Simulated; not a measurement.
Set up this calculation, as the native input.

```yaml
Task: single point
Functional: PBEsol
Potentials_or_basis: built-in PAW
Cutoff: "420 eV (not typed: the program's choice for these potentials)"
k_mesh: 14 × 14 × 14
Occupations: fermi-dirac, width 0.05 eV
Spin: collinear spin, ferromagnetic start
Starting_moments: "[3.0, 3.0, 0.0] μB"
```

Fe2Si:

```
Fe Si
1.0
    -1.34748    1.34748    4.45257
     1.34748   -1.34748    4.45257
     1.34748    1.34748   -4.45257
Fe Si
2 1
Cartesian
  -0.0136 0.0107 5.8673
  0.0126 0.0188 3.0176
  -0.0206 0.0167 0.0064
```

The cell comes from a database or a generator and needn't be the stable form of this composition.

The cell isn't the ideal one: atoms moved at random, drawn with an rms of 0.05 Å.

These files were run (other wordings do the same):

input.yaml

```yaml
crystal:
  lattice:
    - [-1.347484, 1.347484, 4.452568]
    - [1.347484, -1.347484, 4.452568]
    - [1.347484, 1.347484, -4.452568]
  atoms:
    - { symbol: Fe, position: [0.66286, 0.653831, -0.001052], spin: 3.0 }
    - { symbol: Fe, position: [0.34584, 0.343532, 0.011647], spin: 3.0 }
    - { symbol: Si, position: [0.006903, -0.006935, -0.001464] }
hamiltonian:
  xc: pbesol
  pseudopotentials: { kind: paw }
magnetization:
  spin_polarized: true
kpoints:
  mp_grid: { grid: [14, 14, 14] }
scf:
  occupations: { method: fermi_dirac, width: 0.05 }
output:
  forces: true
  stress: true
  eigenvalues: true
  write_density: true
  write_potential: true
  elf: true
  volumetric_format: npy
```

Potentials or basis: built-in PAW.

Command:

```sh
$ dft run input.yaml --threads 2 --pin off --max-ram 5632MiB --backend cpu --events-out ev --progress --plain --runs-dir out
```

Results of the run:

The pressure is -8.4 GPa and the largest force is 0.257 eV/Å. The band gap on the k mesh is none (metal or under the smearing width), the net moment is 2.35 μB per cell and the absolute moment is 2.64 μB per cell. The site moments are Fe +1.18, +1.28; Si -0.05 μB.

Caveat: the PAW data sets come from PBE, with cores solved anew for the run's functional, which leaves a small shift of forces and pressure.

It took 4.1 min on 2 threads of Arm Neoverse V2, on a shared host, peak memory 2.2 GiB.
